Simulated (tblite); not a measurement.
# One shape, several levels: GeI2Cl2 (SMILES [Cl][Ge]([Cl])([I])[I])

Wanted: a comparison of 3 runs (GFN1-xTB, GFN2-xTB, IPEA1-xTB) of GeI2Cl2. 

The results are computed with tblite 0.8.0.

14 further runs of the same task are left out: 14 set aside as unsound or not needed.

## 1. Starting point

The species is GeI2Cl2 (5 atoms), meant as a singlet with charge 0. As SMILES, `[Cl][Ge]([Cl])([I])[I]`. One bond was lengthened or shortened from a relaxed shape.

Bond lengths: Ge1–I2 2.535 Å, Ge1–I3 2.915 Å, Ge1–Cl4 2.123 Å, Ge1–Cl5 2.123 Å. Angles: I2–Ge1–I3 109.0°, I2–Ge1–Cl4 109.6°, I2–Ge1–Cl5 109.7°, I3–Ge1–Cl4 109.6°, I3–Ge1–Cl5 109.6°, Cl4–Ge1–Cl5 109.3°.

## 2. Energy and forces at GFN1-xTB (run 1)

The input, script.py:

```python
import json
import numpy as np
from ase import Atoms
from tblite.ase import TBLite
from ase.units import Hartree
from ase.units import Debye

mol = Atoms(
    symbols=["Ge", "I", "I", "Cl", "Cl"],
    positions=[
        [-0.438484, -0.001646, 0.070775],
        [-0.416544, -0.021506, 2.605535],
        [2.310030, 0.012580, -0.900750],
        [-1.448604, 1.732924, -0.620555],
        [-1.440454, -1.729776, -0.648105],
    ],
)
start = mol.get_positions()

mol.calc = TBLite(method="GFN1-xTB", multiplicity=1, accuracy=0.1)
print(f"Energy: {mol.get_potential_energy() / Hartree:.6f} Eh")
print(f"Dipole: {np.linalg.norm(mol.get_dipole_moment()) / Debye:.4f} D")
for a, q in zip(mol, mol.get_charges()):
    print(f"{a.symbol}{a.index + 1} {q:+.4f}")
print("Forces (eV/angstrom):")
for a, F in zip(mol, mol.get_forces()):
    print(f"{a.symbol:<2} {F[0]:11.6f} {F[1]:11.6f} {F[2]:11.6f}")
json.dump(dict(energy=mol.get_potential_energy(), forces=mol.get_forces().tolist(), dipole=mol.get_dipole_moment().tolist(), charges=mol.get_charges().tolist(),
               symbols=mol.get_chemical_symbols(), start=start.tolist(), final=mol.positions.tolist()), open("results.json", "w"))
```

Started as:

```
python script.py
```

The log of the run:

```text
------------------------------------------------------------
  cycle        total energy    energy error   density error
------------------------------------------------------------
      1     -18.05567197730  -1.8072028E+01   4.0425782E-01
      2     -17.55148820305   5.0418377E-01   5.0958354E-01
      3     -18.15063497781  -5.9914677E-01   2.2087734E-01
      4     -18.27150414675  -1.2086917E-01   3.8171906E-02
      5     -18.27658947100  -5.0853243E-03   1.1364665E-02
      6     -18.27675910163  -1.6963063E-04   6.1432287E-03
      7     -18.27684362414  -8.4522507E-05   2.3746893E-03
      8     -18.27686601036  -2.2386216E-05   3.9234524E-04
      9     -18.27686658109  -5.7073413E-07   9.3154884E-05
     10     -18.27686659406  -1.2969007E-08   8.8351230E-06
     11     -18.27686659418  -1.2546053E-10   2.4074422E-06
     12     -18.27686659420  -1.6235902E-11   3.4937237E-07
------------------------------------------------------------

 total:                                   0.015 sec
Energy: -18.276867 Eh
Dipole: 1.2080 D
Ge1 +0.4042
I2 -0.0023
I3 -0.0839
Cl4 -0.1590
Cl5 -0.1590
Forces (eV/angstrom):
Ge    2.342883    0.006508   -0.136883
I     0.007872    0.005094   -0.674146
I    -2.669566   -0.013168    0.857471
Cl    0.159761   -0.217795   -0.025201
Cl    0.159050    0.219361   -0.021240
```

Wall time 0.39 s (1 thread of Intel Xeon at 2.50GHz (Skylake/Cascade Lake), shared host).

## 3. Energy and gradient at GFN2-xTB (run 2)

The input, xtb_job.py:

```python
"""GFN2-xTB energy and gradient"""
import json
import numpy as np
from tblite.interface import Calculator

symbols = ["Ge", "I", "I", "Cl", "Cl"]
numbers = np.array([32, 53, 53, 17, 17])
positions = np.array([
    [-0.438484, -0.001646, 0.070775],
    [-0.416544, -0.021506, 2.605535],
    [2.310030, 0.012580, -0.900750],
    [-1.448604, 1.732924, -0.620555],
    [-1.440454, -1.729776, -0.648105],
]) / 0.529177210903  # angstrom to bohr

calculator = Calculator("GFN2-xTB", numbers, positions, charge=0, uhf=0)
calculator.set("accuracy", 0.1)
calculator.add("spin-polarization", 1.0)
result = calculator.singlepoint()

print(f"Total energy: {result.get('energy') * 2625.4996:.8f} kJ/mol")
eps = np.atleast_2d(result.get("orbital-energies")) * 27.211386
occ = np.atleast_2d(result.get("orbital-occupations"))
filled = occ.sum(axis=0) if eps.shape[0] == 1 else occ[0]
homo = np.nonzero(filled > 0.5)[0].max()
print(f"HOMO {eps[0, homo]:.4f} eV")
if homo + 1 < eps.shape[1]:
    print(f"LUMO {eps[0, homo + 1]:.4f} eV, gap {eps[0, homo + 1] - eps[0, homo]:.4f} eV")
mu = result.get("dipole") * 2.541746
print(f"dipole: {np.linalg.norm(mu):.4f} D, components " + " ".join(f"{c:.4f}" for c in mu))
q = result.get("charges")
g = result.get("gradient")
print("atom     charge      dE/dx        dE/dy        dE/dz   (Eh/bohr)")
for i, s in enumerate(symbols):
    print(f"{s:<2}{i + 1:<3} {q[i]:9.4f} {g[i, 0]:12.7f} {g[i, 1]:12.7f} {g[i, 2]:12.7f}")
print(f"gradient norm {np.linalg.norm(g):.6f} Eh/bohr")
out = {k: np.asarray(result.get(k)).tolist() for k in ("energy", "gradient", "charges", "dipole", "orbital-energies", "orbital-occupations")}
out.update(symbols=symbols, positions=(positions * 0.529177210903).tolist())
json.dump(out, open("results.json", "w"))
```

Started as:

```
python xtb_job.py
```

The log of the run:

```text
------------------------------------------------------------
  cycle        total energy    energy error   density error
------------------------------------------------------------
      1     -18.71730452350  -1.8727411E+01   3.0318713E-01
      2     -18.28609026377   4.3121426E-01   3.7281388E-01
      3     -18.84325388492  -5.5716362E-01   1.4002225E-01
      4     -18.79715350852   4.6100376E-02   1.0559927E-01
      5     -18.84373414600  -4.6580637E-02   5.0849905E-02
      6     -18.85148618576  -7.7520398E-03   1.9729198E-02
      7     -18.85076648621   7.1969955E-04   2.1470531E-02
      8     -18.85057143678   1.9504943E-04   1.6199119E-02
      9     -18.85236817834  -1.7967416E-03   3.4198151E-03
     10     -18.85239756280  -2.9384466E-05   1.3442806E-03
     11     -18.85239924520  -1.6823930E-06   7.9396829E-04
     12     -18.85240212711  -2.8819127E-06   2.4093384E-04
     13     -18.85240236977  -2.4265829E-07   8.8602236E-05
     14     -18.85240236071   9.0548404E-09   5.0020784E-05
     15     -18.85240237181  -1.1095945E-08   1.8948151E-05
     16     -18.85240237277  -9.5640473E-10   1.0627545E-05
     17     -18.85240237342  -6.5263350E-10   2.2008544E-06
     18     -18.85240237342  -1.4424018E-12   1.5994616E-06
------------------------------------------------------------

 total:                                   0.032 sec
Total energy: -49496.97489045 kJ/mol
HOMO -11.6817 eV
LUMO -9.6838 eV, gap 1.9979 eV
dipole: 4.6410 D, components -3.8505 0.0109 -2.5909
atom     charge      dE/dx        dE/dy        dE/dz   (Eh/bohr)
Ge1      0.3538   -0.0277446   -0.0001488    0.0106903
I 2     -0.0263   -0.0009618    0.0000026   -0.0001743
I 3     -0.1443    0.0319005    0.0001644   -0.0111208
Cl4     -0.0916   -0.0015965    0.0006756    0.0003115
Cl5     -0.0916   -0.0015977   -0.0006938    0.0002933
gradient norm 0.045084 Eh/bohr
```

Wall time 0.27 s (1 thread of Intel Xeon at 2.50GHz (Skylake/Cascade Lake), shared host).

## 4. Energy and gradient at IPEA1-xTB (run 3)

The input, run.py:

```python
import json
import numpy as np
from tblite.interface import Calculator

symbols = ["Ge", "I", "I", "Cl", "Cl"]
numbers = np.array([32, 53, 53, 17, 17])
positions = np.array([  # bohr
    [-0.828615, -0.003110, 0.133745],
    [-0.787154, -0.040640, 4.923748],
    [4.365324, 0.023773, -1.702171],
    [-2.737465, 3.274752, -1.172679],
    [-2.722064, -3.268803, -1.224741],
])

tb = Calculator("IPEA1-xTB", numbers, positions, charge=0, uhf=0)
tb.set("verbosity", 0)
tb.set("accuracy", 0.1)
tb.add("spin-polarization", 1.0)
res = tb.singlepoint()

print(f"Total energy: {res.get('energy') * 27.211386:.8f} eV")
eps = np.atleast_2d(res.get("orbital-energies")) * 27.211386
occ = np.atleast_2d(res.get("orbital-occupations"))
filled = occ.sum(axis=0) if eps.shape[0] == 1 else occ[0]
homo = np.nonzero(filled > 0.5)[0].max()
print(f"HOMO {eps[0, homo]:.4f} eV")
if homo + 1 < eps.shape[1]:
    print(f"LUMO {eps[0, homo + 1]:.4f} eV, gap {eps[0, homo + 1] - eps[0, homo]:.4f} eV")
mu = res.get("dipole") * 2.541746
print(f"|mu|: {np.linalg.norm(mu):.4f} D, components " + " ".join(f"{c:.4f}" for c in mu))
q = res.get("charges")
g = res.get("gradient")
print("atom     charge      dE/dx        dE/dy        dE/dz   (Eh/bohr)")
for i, s in enumerate(symbols):
    print(f"{s:<2}{i + 1:<3} {q[i]:9.4f} {g[i, 0]:12.7f} {g[i, 1]:12.7f} {g[i, 2]:12.7f}")
print(f"gradient norm {np.linalg.norm(g):.6f} Eh/bohr")
out = {k: np.asarray(res.get(k)).tolist() for k in ("energy", "gradient", "charges", "dipole", "orbital-energies", "orbital-occupations")}
out.update(symbols=symbols, positions=(positions * 0.529177210903).tolist())
json.dump(out, open("results.json", "w"))
```

Started as:

```
python run.py
```

The log of the run:

```text
Total energy: -521.09100675 eV
HOMO -11.8407 eV
LUMO -9.4197 eV, gap 2.4210 eV
|mu|: 1.6587 D, components 0.6355 -0.0108 1.5321
atom     charge      dE/dx        dE/dy        dE/dz   (Eh/bohr)
Ge1     -0.0141   -0.0447941   -0.0001701    0.0082570
I 2      0.1066   -0.0004335   -0.0001929    0.0250402
I 3      0.0131    0.0690806    0.0003451   -0.0227566
Cl4     -0.0528   -0.0119657    0.0181058   -0.0051210
Cl5     -0.0528   -0.0118873   -0.0180879   -0.0054195
gradient norm 0.094800 Eh/bohr
```

Run time: 0.21 s. Hardware: 1 thread of Intel Xeon at 2.50GHz (Skylake/Cascade Lake), shared host.

## 5. The series

```csv
run,level,spin polarization,energy (Eh),dipole moment (D),largest force (eV/Å),wall time
1,GFN1-xTB,–,-18.276866,1.21,2.804,0.39 s
2,GFN2-xTB,1,-18.852402,4.64,1.737,0.27 s
3,IPEA1-xTB,1,-19.149741,1.66,3.740,0.21 s
```

## 6. Summary of results

| quantity | value |
| --- | --- |
| run 3: total energy | -19.14974 Eh |
| run 3: dipole moment | 1.66 D |
| run 3: HOMO energy | -11.84 eV |
| run 3: LUMO energy | -9.42 eV |
| run 3: HOMO–LUMO gap | 2.42 eV |
| run 3: largest force on an atom | 3.740 eV/Å |

In words: The dipole moment (its size) runs from 1.21 D (GFN1-xTB) to 4.64 D (GFN2-xTB). Force-field and semi-empirical energies have zeros of their own, so their totals don't compare. All runs together took 0.87 s, the longest 0.39 s.
